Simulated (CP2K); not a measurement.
# GeS (SMILES [S+]#[Ge-]) at SVWN5/aug-cc-pVTZ

Aim: the vertical electron affinity of GeS at SVWN5/aug-cc-pVTZ, from 2 runs. 

The results are computed with CP2K 2026.2.

## 1. The molecule

GeS: 2 atoms, total charge 0, spin state singlet. SMILES: `[S+]#[Ge-]`. Geometry: the measured bond length.

Bond lengths: S1–Ge2 2.012 Å.

## 2. A single-point energy at SVWN5/aug-cc-pVTZ

Input file run.inp:

```
&GLOBAL
   PROJECT_NAME run
   RUN_TYPE ENERGY
   PRINT_LEVEL MEDIUM
&END GLOBAL

&FORCE_EVAL
   METHOD Quickstep
   &DFT
      BASIS_SET_FILE_NAME ./aug_cc_pvtz.basis
      POTENTIAL_FILE_NAME POTENTIAL
      # Quickstep
      &QS
         METHOD GAPW
         EPS_DEFAULT 1.0E-10
      &END QS
      # plane-wave cutoff in Ry
      &MGRID
         CUTOFF 280
         REL_CUTOFF 50
         NGRIDS 4
      &END MGRID
      # isolated system
      &POISSON
         PERIODIC NONE
         POISSON_SOLVER WAVELET
      &END POISSON
      # self-consistent field
      &SCF
         SCF_GUESS ATOMIC
         EPS_SCF 1.0E-05
         MAX_SCF 40
         &OT
            MINIMIZER DIIS
            PRECONDITIONER FULL_ALL
         &END OT
         &OUTER_SCF
            EPS_SCF 1.0E-05
            MAX_SCF 5
         &END OUTER_SCF
      &END SCF
      # functional
      &XC
         &XC_FUNCTIONAL
            &LDA_X
            &END LDA_X
            &LDA_C_VWN
            &END LDA_C_VWN
         &END XC_FUNCTIONAL
      &END XC
      &PRINT
         &MOMENTS
            PERIODIC F
            REFERENCE COM
            MAX_MOMENT 1
         &END MOMENTS
         &MO_CUBES
            NLUMO 2
            NHOMO -1
            WRITE_CUBE F
         &END MO_CUBES
         &LOWDIN ON
         &END LOWDIN
         &HIRSHFELD OFF
         &END HIRSHFELD
      &END PRINT
   &END DFT
   &SUBSYS
      &CELL
         ABC 13.6 13.6 13.6
         PERIODIC NONE
      &END CELL
      &COORD
         S      0.000000     0.000000     0.000000
         Ge     0.000000     0.000000     2.012086
      &END COORD
      &TOPOLOGY
         &CENTER_COORDINATES
         &END CENTER_COORDINATES
      &END TOPOLOGY
      &KIND S
         BASIS_SET aug-cc-pVTZ
         POTENTIAL ALL
         LEBEDEV_GRID 194
         RADIAL_GRID 100
      &END KIND
      &KIND Ge
         BASIS_SET aug-cc-pVTZ
         POTENTIAL ALL
         LEBEDEV_GRID 194
         RADIAL_GRID 100
      &END KIND
   &END SUBSYS
&END FORCE_EVAL
```

Run with:

```
$ OMP_NUM_THREADS=1 cp2k.psmp -i run.inp -o run.out
```

What it wrote, shortened:

```text
CP2K| version string:                                       CP2K version 2026.2
[...]
 GLOBAL| Method name                                                        CP2K
[...]
 GLOBAL| Run type                                                         ENERGY
[...]
 DFT| Spin restricted Kohn-Sham (RKS) calculation                            RKS
 DFT| Multiplicity                                                             1
[...]
 DFT| Charge                                                                   0
[...]
 FUNCTIONAL| LDA_X:
[...]
 FUNCTIONAL| LDA_C_VWN:
[...]
 QS| Method:                                                                GAPW
[...]
 QS| Density cutoff [a.u.]:                                                140.0
[...]
 QS| Relative density cutoff [a.u.]:                                        25.0
[...]
                             - Atoms:                                          2
[...]
                             - Spherical basis functions:                    109
[...]
 Number of electrons:                                                         48
[...]
     1 OT DIIS     0.15E+00    2.6     0.55213280     -2376.1032076140 -2.38E+03
[...]
     8 OT DIIS     0.15E+00    1.7     0.00000710     -2470.7824245095 -1.10E-07
  *** SCF run converged in     8 steps ***
[...]
  Overlap energy of the core charge distribution:               0.00000367346782
  Self energy of the core charge distribution:               -706.87880097412017
  Core Hamiltonian energy:                                  -1931.92362117521475
  Hartree energy:                                              89.90263984102035
  Exchange-correlation energy:                                -16.93716856130157
[...]
                     Mulliken Population Analysis
 #  Atom  Element  Kind  Atomic population                           Net charge
       1     S        1         16.206787                             -0.206787
       2     Ge       2         31.793213                              0.206787
 # Total charge                             48.000000                 -0.000000
[...]
  Dipole moment [Debye]
    X= -0.7042909E-05 Y=  0.8763088E-04 Z=  0.1913867E+01  Total=      1.9138667
[...]
 HOMO - LUMO gap [eV] :    3.687139
 ENERGY| Total FORCE_EVAL ( QS ) energy [hartree]          -2470.782424509536668
[...]
```

Run time: 93 s. Hardware: 1 thread of Intel Xeon 6975P-C (Granite Rapids), shared host; peak memory 1.1 GiB.

## 3. The doublet anion at the same level

Input file molecule.xyz:

```xyz
2

S      0.000000     0.000000     0.000000
Ge     0.000000     0.000000     2.012086
```

Input file job.inp:

```
&GLOBAL
    PROJECT_NAME job
    RUN_TYPE ENERGY
    PRINT_LEVEL MEDIUM
&END GLOBAL

&FORCE_EVAL
    METHOD QUICKSTEP
    &DFT
        BASIS_SET_FILE_NAME ./aug_cc_pvtz.basis
        POTENTIAL_FILE_NAME POTENTIAL
        CHARGE -1
        MULTIPLICITY 2
        LSD T
        &QS
            METHOD GAPW
            EPS_DEFAULT 1.0E-10
        &END QS
        &MGRID
            CUTOFF 280
            REL_CUTOFF 50
            NGRIDS 4
        &END MGRID
        &POISSON
            PERIODIC NONE
            POISSON_SOLVER WAVELET
        &END POISSON
        &SCF
            SCF_GUESS ATOMIC
            EPS_SCF 1.0E-05
            MAX_SCF 40
            &OT
                MINIMIZER DIIS
                PRECONDITIONER FULL_ALL
            &END OT
            &OUTER_SCF
                EPS_SCF 1.0E-05
                MAX_SCF 2
            &END OUTER_SCF
        &END SCF
        &XC
            &XC_FUNCTIONAL
                &LDA_X
                &END LDA_X
                &LDA_C_VWN
                &END LDA_C_VWN
            &END XC_FUNCTIONAL
        &END XC
        &PRINT
            &MOMENTS
                PERIODIC F
                REFERENCE COM
                MAX_MOMENT 1
            &END MOMENTS
            &MO_CUBES
                NLUMO 2
                NHOMO -1
                WRITE_CUBE F
            &END MO_CUBES
            &LOWDIN ON
            &END LOWDIN
            &HIRSHFELD OFF
            &END HIRSHFELD
        &END PRINT
    &END DFT
    &SUBSYS
        &CELL
            ABC 13.6 13.6 13.6
            PERIODIC NONE
        &END CELL
        &TOPOLOGY
            COORD_FILE_NAME molecule.xyz
            COORD_FILE_FORMAT XYZ
            &CENTER_COORDINATES
            &END CENTER_COORDINATES
        &END TOPOLOGY
        &KIND S
            BASIS_SET aug-cc-pVTZ
            POTENTIAL ALL
            LEBEDEV_GRID 194
            RADIAL_GRID 100
        &END KIND
        &KIND Ge
            BASIS_SET aug-cc-pVTZ
            POTENTIAL ALL
            LEBEDEV_GRID 194
            RADIAL_GRID 100
        &END KIND
    &END SUBSYS
&END FORCE_EVAL
```

Run with:

```
$ OMP_NUM_THREADS=1 cp2k.psmp job.inp > job.out
```

What it wrote, shortened:

```text
CP2K| version string:                                       CP2K version 2026.2
[...]
 GLOBAL| Method name                                                        CP2K
[...]
 GLOBAL| Run type                                                         ENERGY
[...]
 DFT| Spin unrestricted (spin-polarized) Kohn-Sham calculation               UKS
 DFT| Multiplicity                                                             2
[...]
 DFT| Charge                                                                  -1
[...]
 FUNCTIONAL| LDA_X:
[...]
 FUNCTIONAL| LDA_C_VWN:
[...]
 QS| Method:                                                                GAPW
[...]
 QS| Density cutoff [a.u.]:                                                140.0
[...]
 QS| Relative density cutoff [a.u.]:                                        25.0
[...]
                             - Atoms:                                          2
[...]
                             - Spherical basis functions:                    109
[...]
 Number of electrons:                                                         25
[...]
     1 OT DIIS     0.15E+00    3.5     0.23224325     -2402.0060056590 -2.40E+03
[...]
    12 OT DIIS     0.15E+00    2.9     0.00000744     -2470.8044987092 -2.37E-07
  *** SCF run converged in    12 steps ***
[...]
  Overlap energy of the core charge distribution:               0.00000367346782
  Self energy of the core charge distribution:               -706.87880097412017
  Core Hamiltonian energy:                                  -1931.76678010251021
  Hartree energy:                                              89.93215343656665
  Exchange-correlation energy:                                -17.12650802327847
[...]
                     Mulliken Population Analysis
 #  Atom  Element  Kind  Atomic population (alpha,beta) Net charge  Spin moment
       1     S        1         8.220077     8.143715    -0.363792     0.076362
       2     Ge       2        16.779923    15.856285    -0.636208     0.923638
 # Total charge and spin       25.000000    24.000000    -1.000000     1.000000
[...]
  Dipole moment [Debye]
    X= -0.6834445E-02 Y= -0.6333650E-03 Z=  0.5968531E+00  Total=      0.5968926
[...]
 HOMO - LUMO gap [eV] :    3.368553
 ENERGY| Total FORCE_EVAL ( QS ) energy [hartree]          -2470.804498709218024
[...]
```

Wall time 2.7 min (1 thread of Intel Xeon 6975P-C (Granite Rapids), shared host); peak memory 1.2 GiB.

## 4. Outcome

Level: SVWN5/aug-cc-pVTZ.

| quantity | value |
| --- | --- |
| singlet GeS: total energy | -2470.78242 Eh |
| singlet GeS: dipole moment | 1.91 D |
| singlet GeS: HOMO energy | -7.02 eV |
| singlet GeS: LUMO energy | -3.34 eV |
| singlet GeS: HOMO–LUMO gap | 3.69 eV |
| doublet anion: total energy | -2470.80450 Eh |
| doublet anion: HOMO energy (highest over α and β) | 1.81 eV |
| doublet anion: LUMO energy (lowest over α and β) | 1.82 eV |
| doublet anion: ⟨S²⟩ | 0.751 |
| vertical electron affinity (to the doublet anion) | 0.601 eV |

What this shows: At fixed nuclei the extra electron is bound by 0.60 eV (58.0 kJ/mol). The HOMO (doublet anion) lies at positive energy, 1.81 eV, as semi-local functionals often give for anions; only total energies tell whether the electron is bound.
